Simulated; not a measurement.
# Pb: from a guess to a relaxed structure

Aim: relax a trial structure of Pb and see where it ends.

Method: DFT PBE, scalar-relativistic, plane waves, PAW.

## Step 1: The starting structure

The structure is hexagonal, space group P6/mmm (No. 191). Conventional cell: a = 5.389 Å, b = 5.389 Å, c = 14.000 Å, α = 90.00°, β = 90.00°, γ = 120.00°. Pb (site symmetry -6m2) has 3 Pb at 3.11 Å as nearest neighbours.

Coordinates:

```cif
data_structure
_symmetry_space_group_name_H-M 'P6/mmm'
_symmetry_Int_Tables_number 191
_cell_length_a 5.3886
_cell_length_b 5.3886
_cell_length_c 14.0000
_cell_angle_alpha 90.000
_cell_angle_beta 90.000
_cell_angle_gamma 120.000
_cell_volume 352.06
loop_
_atom_site_label
_atom_site_type_symbol
_atom_site_symmetry_multiplicity
_atom_site_Wyckoff_symbol
_atom_site_fract_x
_atom_site_fract_y
_atom_site_fract_z
_atom_site_occupancy
Pb1 Pb 2 d 0.66667 0.33333 0.50000 1
```

A structure generator made this guess: random sheet by layer group and Wyckoff sites. Lengths come from tabulated atomic sizes and are only a guess.

It is a sheet, periodic along a and b, with vacuum along c; volumes and pressures of the box carry no meaning, and space groups named for it are those of the box.

## Step 2: Probe: one point on a coarse mesh

Contents of input.yaml:

```yaml
crystal:
  lattice:
    - [5.388623, 0.0, 0.0]
    - [-2.694312, 4.666685, 0.0]
    - [0.0, 0.0, 14.0]
  atoms:
    - { symbol: Pb, position: [0.66666667, 0.33333333, 0.5] }
    - { symbol: Pb, position: [0.33333333, 0.66666667, 0.5] }
  periodic: [true, true, false]
basis:
  ecutwfc: 420
kpoints:
  mp_grid: { grid: [6, 6, 1] }
hamiltonian:
  xc: pbe
scf:
  occupations: { method: gaussian, width: 0.1 }
  lower_state_search: "off"
output:
  forces: true
  stress: true
  eigenvalues: true
```

Run with:

```bash
$ dft run input.yaml --threads 1 --pin off --max-ram 2048MiB --backend cpu --events-out ev --progress --plain --runs-dir out
```

What it wrote, shortened:

```text
Warning: crystal.periodic: the lattice vector that does not repeat stood 0.000° off the slab's normal, 14.000 Å along it as the deck builds it. The run solves the slab on a vector along the normal, 23.800 Å long, with every atom where it was (on the deck's vector they left 14.00 Å outside [...]
Warning: RAYON_NUM_THREADS=1 ignored (pool sized by the plan → 1); use --threads N
[...]
Pseudopotentials: kind: paw
Pseudopotential: Pb, paw, valence charge 14, recommended cutoff 420 eV (normal), Pb.paw
Functional definition: PBE
[...]
Crystal: 2 atoms, lattice volume = 598.499 Å³
Basis set: ecut = 420 eV, 11581 PW (Γ), exchange–correlation on 80×80×320 points (8 copies of the dense FFT grid, shifted against one another)
Bands: 18, of which v1, the nominal top of the filled ones, is band 14 counted from 1 (13 counted from 0)
Symmetry: 24 space group operations
Space group: P6/mmm (ITA 191), of the structure as read, at distance tolerance 8.4e-5 Å
k-points: 7 of 36
[...]
SCF iter   1: F=—  HF=-23811.184011 eV  |F-HF|=—  |Δ(HF+E_count)|=         —  Δρ=7.57e-4  dr2=9.31e-3  ethr=1.77e-3  ⟨swp⟩=11.6  Hψ=927  notcnv=0
[...]
SCF iter   7: F=-23811.185398 eV  HF=-23811.185397 eV  |F-HF|=1.02e-7  |Δ(HF+E_count)|=   2.20e-6  Δρ=2.82e-6  dr2=3.86e-8  ethr=3.57e-10  ⟨swp⟩=15.0  Hψ=826  notcnv=0
[...]
SCF converged after 7 iterations
Free energy (F): -23811.185398 eV
[...]
E sigma→0 (E₀):  -23811.167461 eV
Entropy (-TS):   -0.035874 eV (-17.937 meV/atom)
Fermi energy:    -4.191103 eV
[...]
--- Forces (eV/Å), atoms counted from 1 ---
  atom   1  Pb     0.00000000    -0.00000000     0.00000000
  atom   2  Pb     0.00000000     0.00000000     0.00000000
[...]
--- 2D stress c σ (N/m, compression-positive) ---
       -0.816453      -0.000000       0.000000
       -0.000000      -0.816453       0.000000
        0.000000       0.000000       0.000000
  P = ½ c Tr σ = -0.8165 N/m
--- Band table (eV; the first three rows and the last of 7) ---
  k-point 0: bands = ["-21.1983", "-21.0967", "-21.0967", "-21.0907", "-21.0907", "-20.9318", "-20.9318", "-20.9142", "-20.8921", "-20.8921", "-13.9062", "-9.5666", "-5.2433", "-4.7677", "-4.7677", "-1.2933", "-1.2933", "-1.0563"]
[...]
  ° read free of the cell's end (the report's vacuum.weakly_bound_levels)
```

It took 6 s on 1 thread of Arm Neoverse V1, shared host; peak memory 0.59 GiB.

The probe gives largest force 0.00 eV/Å, gap on this mesh none (metal). A cheap, loose relaxation comes first.

## Step 3: Coarse relaxation

Changes to input.yaml since step 2:

```diff
@@ -22 +22,6 @@
   eigenvalues: true
+relax:
+  adjacent_minimum: "off"
+  f_tol: 0.04
+  max_steps: 70
+  cell: { stress_2d_tol: 0.16 }
```

Run with:

```bash
$ dft run input.yaml --threads 1 --pin off --max-ram 2048MiB --backend cpu --events-out ev --progress --plain --runs-dir out
```

What it wrote:

```text
Warning: crystal.periodic: the lattice vector that does not repeat stood 0.000° off the slab's normal, 14.000 Å along it as the deck builds it. The run solves the slab on a vector along the normal, 23.800 Å long, with every atom where it was (on the deck's vector they left 14.00 Å outside them, and the widest stretch free of ions among them is 0.00 Å). A fractional position that the run reports is one of the run's cell, which starts as this one, and not of the deck's: it goes into a deck with that cell's vectors. The slab on that cell runs as it stands in a deck that lists each atom with its symbol and moment, types crystal.periodic and leaves out crystal.checkpoint, crystal.saddle_side, crystal.structure_sha256, crystal.space_group, crystal.setting, crystal.reduce_to_primitive, crystal.supercell, crystal.defects and each atom's wyckoff. Where those keys changed the vectors of the plane, lay the indices of each lattice_plane and lattice_line anew on these rows. Along the normal they count this vector already. An outside_sphere can name other atoms there (type this run's as sites). In the order of the run's atom list the slab is: crystal.lattice: [[5.388623, 0.0, 0.0], [-2.694312, 4.666685, 0.0], [0.0, -0.0, 23.8]]; position: [0.66666667, 0.33333333, 0.29411764705882354]; position: [0.33333333000000004, 0.6666666700000001, 0.29411764705882354];
Warning: RAYON_NUM_THREADS=1 ignored (pool sized by the plan → 1); use --threads N
crystal.periodic: the lattice vector that does not repeat stood 0.000° off the slab's normal, 14.000 Å along it as the deck builds it. The run solves the slab on a vector along the normal, 23.800 Å long, with every atom where it was (on the deck's vector they left 14.00 Å outside them, and the widest stretch free of ions among them is 0.00 Å). A fractional position that the run reports is one of the run's cell, which starts as this one, and not of the deck's: it goes into a deck with that cell's vectors. The slab on that cell runs as it stands in a deck that lists each atom with its symbol and moment, types crystal.periodic and leaves out crystal.checkpoint, crystal.saddle_side, crystal.structure_sha256, crystal.space_group, crystal.setting, crystal.reduce_to_primitive, crystal.supercell, crystal.defects and each atom's wyckoff. Where those keys changed the vectors of the plane, lay the indices of each lattice_plane and lattice_line anew on these rows. Along the normal they count this vector already. An outside_sphere can name other atoms there (type this run's as sites). In the order of the run's atom list the slab is: crystal.lattice: [[5.388623, 0.0, 0.0], [-2.694312, 4.666685, 0.0], [0.0, -0.0, 23.8]]; position: [0.66666667, 0.33333333, 0.29411764705882354]; position: [0.33333333000000004, 0.6666666700000001, 0.29411764705882354];
Engine: dft, aarch64-unknown-linux-gnu
[... 3 set-up lines as earlier in the session ...]
  parameter kappa = 0.804
  parameter beta = 0.06672455060314922
  exchange = pbe_x(kappa = kappa, mu = beta*pi^2/3)
  correlation = pbe_c(beta = beta)
Crystal: 2 atoms, lattice volume = 598.499 Å³
Basis set: ecut = 420 eV, 11581 PW (Γ), exchange–correlation on 80×80×320 points (8 copies of the dense FFT grid, shifted against one another)
Bands: 18, of which v1, the nominal top of the filled ones, is band 14 counted from 1 (13 counted from 0)
[... 2 set-up lines as earlier in the session ...]
k-points: 7 of 36
Non-local potential: Pb, projectors of the file, l = 0: 2, l = 1: 2, l = 2: 2, l = 3: 2
PAW form: soft (Blöchl's): semilocal exchange-correlation on the pseudo side does not see the compensation charge
PAW one-centre angular grid: Pb, 590 points (default); XC on 64 Gauss nodes
Initial density: superposition of atomic densities (neutral atoms: chi_scale 0, normalization atom), corrected by the library's trained network
Initial wavefunctions: pseudopotential atomic-orbital guess
Functional: x = pbe(κ = 0.804, μ = 0.2195149727645171), c = pbe(β = 0.06672455060314922)
SCF iter   1: F=—  HF=-23811.184012 eV  |F-HF|=—  |Δ(HF+E_count)|=         —  Δρ=7.57e-4  dr2=9.31e-3  ethr=1.77e-3  ⟨swp⟩=11.6  Hψ=927  notcnv=0
preconditioner: auto → LDOS  [metal: Δε(μ)=0.015 eV  Ē_g=15.790 eV  σ=0.100 eV  W_gap=0.08  n_scr=54 (ndim 8)  ℏωp=8.0 eV  f_vac=0.783  D(μ)=7.29/eV (n_scr^D=40)  β→1.0]
SCF iter   2: F=—  HF=-23811.184163 eV  |F-HF|=—  |Δ(HF+E_count)|=   1.51e-4  Δρ=3.09e-4  dr2=9.16e-4  ethr=3.33e-5  ⟨swp⟩=2.3  Hψ=255  notcnv=0  defer=1
SCF iter   3: F=—  HF=-23811.185082 eV  |F-HF|=—  |Δ(HF+E_count)|=   9.20e-4  Δρ=1.68e-4  dr2=5.06e-4  ethr=3.27e-6  ⟨swp⟩=3.1  Hψ=263  notcnv=0  defer=1
SCF iter   4: F=—  HF=-23811.185329 eV  |F-HF|=—  |Δ(HF+E_count)|=   2.47e-4  Δρ=1.06e-4  dr2=7.52e-5  ethr=1.81e-6  ⟨swp⟩=2.9  Hψ=235  notcnv=0  defer=1
SCF iter   5: F=—  HF=-23811.185364 eV  |F-HF|=—  |Δ(HF+E_count)|=   3.52e-5  Δρ=2.66e-5  dr2=6.47e-6  ethr=2.68e-7  ⟨swp⟩=3.4  Hψ=331  notcnv=0  defer=1
SCF iter   6: F=—  HF=-23811.185395 eV  |F-HF|=—  |Δ(HF+E_count)|=   3.12e-5  Δρ=7.29e-6  dr2=5.43e-7  ethr=2.31e-8  ⟨swp⟩=2.3  Hψ=158  notcnv=0  defer=1
SCF iter   7: F=-23811.185398 eV  HF=-23811.185397 eV  |F-HF|=1.02e-7  |Δ(HF+E_count)|=   2.20e-6  Δρ=2.82e-6  dr2=3.85e-8  ethr=3.57e-10  ⟨swp⟩=15.0  Hψ=826  notcnv=0
SCF 1 converged in 7 iterations: F = -23811.185398 eV  dr2 = 3.85e-8
relax step   1: F+E_penalty+E_count = -23811.18539751 eV  Δ(F+E_penalty+E_count) = +0.000e0 eV  max|allowed force component| = 1.110e-16 eV/Å  Δτ_max = 0.0000 Å  P = -0.816 N/m  Ω = 598.499 Å³  fix = [c, alpha, beta]  reactions: c +0.000 N/m  (7 SCF iters, dr2 threshold 1.00e-7 eV, accepted)
Crystal: 2 atoms, lattice volume = 584.137 Å³
Basis set: ecut = 420 eV, 11341 PW (Γ), exchange–correlation on 80×80×320 points (8 copies of the dense FFT grid, shifted against one another)
Initial density: handed on by an earlier stage of this run
Initial wavefunctions: those handed on with the density
iter 1 solved again at ethr=7.42e-6 eV; its pass at ethr=3.10e-3 eV (dr2=2.08e-3 eV) is discarded
SCF iter   1: F=—  HF=-23811.212271 eV  |F-HF|=—  |Δ(HF+E_count)|=         —  Δρ=3.86e-4  dr2=1.97e-3  ethr=7.42e-6  ⟨swp⟩=3.4  Hψ=1084  notcnv=0
preconditioner: auto → LDOS  [insulator: Δε(μ)=0.201 eV  Ē_g=15.898 eV  σ=0.100 eV  W_gap=0.50  n_scr=54 (ndim 8)  ℏωp=8.1 eV  f_vac=0.779  D(μ)=7.19/eV (n_scr^D=40)  ε∞_Penn≈1.3  β→1.0]
SCF iter   2: F=—  HF=-23811.211908 eV  |F-HF|=—  |Δ(HF+E_count)|=   3.64e-4  Δρ=2.03e-4  dr2=3.60e-4  ethr=7.04e-6  ⟨swp⟩=2.9  Hψ=238  notcnv=0
SCF iter   3: F=—  HF=-23811.212015 eV  |F-HF|=—  |Δ(HF+E_count)|=   1.07e-4  Δρ=1.14e-4  dr2=1.64e-4  ethr=1.29e-6  ⟨swp⟩=2.7  Hψ=238  notcnv=0
SCF iter   4: F=—  HF=-23811.212107 eV  |F-HF|=—  |Δ(HF+E_count)|=   9.25e-5  Δρ=6.16e-5  dr2=5.76e-5  ethr=5.87e-7  ⟨swp⟩=2.1  Hψ=227  notcnv=0
SCF iter   5: F=—  HF=-23811.212133 eV  |F-HF|=—  |Δ(HF+E_count)|=   2.59e-5  Δρ=1.30e-5  dr2=2.53e-6  ethr=2.06e-7  ⟨swp⟩=2.6  Hψ=171  notcnv=0
SCF iter   6: F=-23811.212138 eV  HF=-23811.212138 eV  |F-HF|=3.91e-7  |Δ(HF+E_count)|=   5.01e-6  Δρ=3.09e-6  dr2=1.17e-7  ethr=7.14e-10  ⟨swp⟩=10.1  Hψ=974  notcnv=0
SCF 2 converged in 6 iterations: F = -23811.212138 eV  dr2 = 1.17e-7
relax step   2: F+E_penalty+E_count = -23811.21213844 eV  Δ(F+E_penalty+E_count) = -2.674e-2 eV  max|allowed force component| = 1.272e-16 eV/Å  Δτ_max = 0.0000 Å  P = -0.588 N/m  Ω = 584.137 Å³  energy of the carried Pulay correction = +1.960e-4 eV  fix = [c, alpha, beta]  reactions: c +0.000 N/m  (6 SCF iters, dr2 threshold 2.00e-7 eV, accepted)
Crystal: 2 atoms, lattice volume = 549.488 Å³
Basis set: ecut = 420 eV, 10765 PW (Γ), exchange–correlation on 80×80×320 points (8 copies of the dense FFT grid, shifted against one another)
iter 1 solved again at ethr=3.78e-5 eV; its pass at ethr=3.10e-3 eV (dr2=1.06e-2 eV) is discarded
SCF iter   1: F=—  HF=-23811.235818 eV  |F-HF|=—  |Δ(HF+E_count)|=         —  Δρ=9.72e-4  dr2=1.05e-2  ethr=3.78e-5  ⟨swp⟩=2.3  Hψ=1157  notcnv=0
preconditioner: auto → LDOS  [metal: Δε(μ)=0.090 eV  Ē_g=15.953 eV  σ=0.100 eV  W_gap=0.41  n_scr=54 (ndim 8)  ℏωp=8.4 eV  f_vac=0.778  D(μ)=5.58/eV (n_scr^D=10)  β→1.0]
SCF iter   2: F=—  HF=-23811.235095 eV  |F-HF|=—  |Δ(HF+E_count)|=   7.24e-4  Δρ=4.83e-4  dr2=2.18e-3  ethr=3.75e-5  ⟨swp⟩=3.0  Hψ=232  notcnv=0
SCF iter   3: F=—  HF=-23811.235158 eV  |F-HF|=—  |Δ(HF+E_count)|=   6.36e-5  Δρ=3.36e-4  dr2=9.69e-4  ethr=7.80e-6  ⟨swp⟩=3.0  Hψ=253  notcnv=0
SCF iter   4: F=—  HF=-23811.235172 eV  |F-HF|=—  |Δ(HF+E_count)|=   1.38e-5  Δρ=8.78e-5  dr2=1.03e-4  ethr=3.46e-6  ⟨swp⟩=3.1  Hψ=285  notcnv=0
SCF iter   5: F=—  HF=-23811.235256 eV  |F-HF|=—  |Δ(HF+E_count)|=   8.40e-5  Δρ=2.43e-5  dr2=2.00e-6  ethr=3.67e-7  ⟨swp⟩=3.3  Hψ=277  notcnv=0
SCF iter   6: F=-23811.235263 eV  HF=-23811.235262 eV  |F-HF|=3.20e-7  |Δ(HF+E_count)|=   6.04e-6  Δρ=3.64e-6  dr2=5.88e-8  ethr=7.14e-10  ⟨swp⟩=9.9  Hψ=991  notcnv=0
SCF 3 converged in 6 iterations: F = -23811.235263 eV  dr2 = 5.88e-8
relax step   3: F+E_penalty+E_count = -23811.23526267 eV  Δ(F+E_penalty+E_count) = -2.312e-2 eV  max|allowed force component| = 1.966e-17 eV/Å  Δτ_max = 0.0000 Å  P = +0.147 N/m  Ω = 549.488 Å³  energy of the carried Pulay correction = +7.036e-4 eV  fix = [c, alpha, beta]  reactions: c +0.000 N/m  (6 SCF iters, dr2 threshold 2.00e-7 eV, accepted)
Basis set: ecut = 420 eV, 10765 PW (Γ), exchange–correlation on 72×72×320 points (8 copies of the dense FFT grid, shifted against one another)
Initial wavefunctions: pseudopotential atomic-orbital guess (no wavefunctions were taken with the density)
iter 1 solved again at ethr=6.57e-8 eV; its pass at ethr=3.10e-3 eV (dr2=1.84e-5 eV) is discarded
SCF iter   1: F=—  HF=-23811.234708 eV  |F-HF|=—  |Δ(HF+E_count)|=         —  Δρ=3.83e-5  dr2=1.58e-6  ethr=6.57e-8  ⟨swp⟩=6.3  Hψ=1565  notcnv=0
preconditioner: auto → LDOS  [metal: Δε(μ)=0.034 eV  Ē_g=16.007 eV  σ=0.100 eV  W_gap=0.19  n_scr=54 (ndim 8)  ℏωp=8.4 eV  f_vac=0.779  D(μ)=5.72/eV (n_scr^D=10)  β→1.0]
SCF iter   2: F=—  HF=-23811.234667 eV  |F-HF|=—  |Δ(HF+E_count)|=   4.10e-5  Δρ=9.53e-6  dr2=3.46e-7  ethr=5.64e-9  ⟨swp⟩=2.4  Hψ=243  notcnv=0
SCF iter   3: F=—  HF=-23811.234667 eV  |F-HF|=—  |Δ(HF+E_count)|=   6.57e-8  Δρ=2.77e-6  dr2=4.16e-8  ethr=1.24e-9  ⟨swp⟩=3.0  Hψ=300  notcnv=0
SCF iter   4: F=—  HF=-23811.234667 eV  |F-HF|=—  |Δ(HF+E_count)|=   1.47e-8  Δρ=6.97e-7  dr2=4.90e-9  ethr=1.49e-10  ⟨swp⟩=2.3  Hψ=247  notcnv=0
SCF iter   5: F=—  HF=-23811.234667 eV  |F-HF|=—  |Δ(HF+E_count)|=   6.76e-9  Δρ=2.32e-7  dr2=7.05e-10  ethr=1.75e-11  ⟨swp⟩=3.4  Hψ=255  notcnv=0
SCF iter   6: F=-23811.234667 eV  HF=-23811.234667 eV  |F-HF|=3.53e-10  |Δ(HF+E_count)|=   4.87e-9  Δρ=6.58e-8  dr2=3.45e-11  ethr=1.00e-12  ⟨swp⟩=13.0  Hψ=805  notcnv=0
SCF 4 converged in 6 iterations: F = -23811.234667 eV  dr2 = 3.45e-11
relax step   4: F+E_penalty+E_count = -23811.23466700 eV  Δ(F+E_penalty+E_count) = +5.957e-4 eV  max|allowed force component| = 2.082e-17 eV/Å  Δτ_max = 0.0000 Å  P = +0.145 N/m  Ω = 549.488 Å³  fix = [c, alpha, beta]  reactions: c +0.000 N/m  stress off target by 1.45e-1 N/m on what of the cell is left free  SCF on the basis re-selected at this cell (its energy is not comparable with the rows above)  (6 SCF iters)
basis re-selected at this cell: Δ(F+E_penalty+E_count) = +5.957e-4 eV, ΔP = -0.002 N/m vs the last step (what re-selecting the basis moved, of the pressure what is left beyond the Pulay correction that the steps carried, after the strain that the cell walked since its last selection, with what the two solves' SCF thresholds leave and, on support functions, any second-order correction that the steps lacked; it is no measure of the basis error at this ecutwfc). The dense FFT grid was sized anew with the basis: this SCF ran on 36×36×160 points, the steps before it on 40×40×160, so part of this shift can come from that change (see relax.cell in the input reference). This SCF's stress stands 1.45e-1 N/m from its target on what of the cell is left free (relax.cell.stress_2d_tol is 1.60e-1 N/m) and its largest allowed force component is 2.08e-17 eV/Å (relax.f_tol is 4.00e-2 eV/Å): within both
SCF converged after 6 iterations
Free energy (F): -23811.234667 eV
Harris-Foulkes:  -23811.234667 eV  (|F-HF|=3.53e-10)
Internal energy: -23811.206084 eV  (E = F + TS)
E sigma→0 (E₀):  -23811.220375 eV
Entropy (-TS):   -0.028583 eV (-14.292 meV/atom)
Fermi energy:    -4.339266 eV
--- Per-component energies (eV) ---
  E_band       = -495.319670
  E_kinetic    = 578.040197
  E_local      = -18822.853019  (includes V_loc(G=0)·N_el)
  E_nonlocal   = 699.407774
  E_hartree    = 8993.157086
  E_xc         = -438.395693
  E_vxc        = -260.906795  (∫ρ·V_xc dr)
  E_paw        = -20814.586911  (= ΣΔE_a)
  E_vpaw       = -675.321948  (= ΣTr[D̂ρ^β])
  E_aug_tail   = 0.000100  (compensation charges beyond the density's cutoff)
  E_ewald      = 5994.024382
  E_smearing   = -0.028583  (= −TS)
  E_closure    = -0.000000  (closes the sum)
  Σ components = -23811.234667   (vs F -23811.234667, Δ=0.00e0)
--- Forces (eV/Å), atoms counted from 1 ---
  atom   1  Pb    -0.00000000     0.00000000     0.00000000
  atom   2  Pb     0.00000000    -0.00000000     0.00000000
  max |Σ_I F_I| component: 4.63e-18 eV/Å
--- 2D stress c σ (N/m, compression-positive) ---
        0.144659      -0.000000       0.000000
       -0.000000       0.144659       0.000000
        0.000000       0.000000       0.000000
  P = ½ c Tr σ = 0.1447 N/m
--- Band table (eV; the first three rows and the last of 7) ---
  k-point 0: bands = ["-21.4232", "-21.3617", "-21.3617", "-21.2931", "-21.2931", "-21.0947", "-21.0947", "-21.0557", "-21.0557", "-21.0077", "-14.4757", "-9.1548", "-5.5990", "-4.9445", "-4.9445", "-1.2209", "-1.2209", "-1.1302"]
  k-point 1: bands = ["-21.4424", "-21.4179", "-21.3921", "-21.2987", "-21.2824", "-21.0681", "-21.0538", "-21.0500", "-21.0307", "-20.9951", "-14.2904", "-9.8617", "-5.4004", "-5.2828", "-4.4703", "-1.4238 (-1.4238°)", "-1.1432", "-0.7325"]
  k-point 2: bands = ["-21.5101", "-21.4941", "-21.3907", "-21.3093", "-21.2563", "-21.0977", "-21.0438", "-21.0394", "-20.9388", "-20.9309", "-13.7698", "-11.1303", "-5.7884", "-4.8491", "-4.2196", "-2.2986", "-0.4699", "0.0839"]
  k-point 6: bands = ["-21.6086", "-21.4285", "-21.4285", "-21.3255", "-21.1778", "-21.1778", "-21.0241", "-21.0090", "-21.0090", "-20.8068", "-12.6319", "-12.6319", "-6.8744", "-3.6897", "-3.6897", "-1.4030", "-1.4030", "0.2388"]
  ° read free of the cell's end (the report's vacuum.weakly_bound_levels)
--- Relaxed structure (3 steps of the walk, 3 accepted, 1 SCFs on fresh bases) ---
  F+E_penalty+E_count = -23811.23466700 eV   max|allowed force component| = 2.082e-17 eV/Å   (the final SCF, on the basis selected at the relaxed cell)
  cell:  # Å, volume = 549.4880 Å³
    - [5.16327579511553, 2.766029912299772e-7, 0.0]
    - [-2.5816381371029826, 4.471527867013851, 0.0]
    - [0.0, 0.0, 23.8]
  atoms:
    - { symbol: Pb, position: [0.6666666666666667, 0.33333333333333337, 0.29411764705882354] }
    - { symbol: Pb, position: [0.33333333333333337, 0.6666666666666667, 0.29411764705882354] }
```

Run time: 26 s. Hardware: 1 thread of Arm Neoverse V1, shared host; peak memory 0.6 GiB.

Step by step:

```tsv
step	energy from step 1 (eV/cell)	largest force component (eV/Å)	area (Å²)
1	0.0000	0.0000	25.147
2	-0.0267	0.0000	24.544
3	-0.0499	0.0000	23.088
4	-0.0493	0.0000	23.088
```

Step 1 is the start. The plane-wave basis is chosen anew at step 4, where the geometry repeats and the energy can jump. The program itself set the box along c to 23.8 Å, to cut off the images.

```tsv
	before	after
a (Å)	5.389	5.163
b (Å)	5.389	5.163
γ (°)	120.0	120.0
area (Å²/atom)	12.57	11.54
thickness between outermost nuclei (Å)	0.00	0.00
shortest distance (Å)	3.111	2.981
layer group	p6/mmm (No. 80)	p6/mmm (No. 80)
```

(Continued in part 2 of 2.)
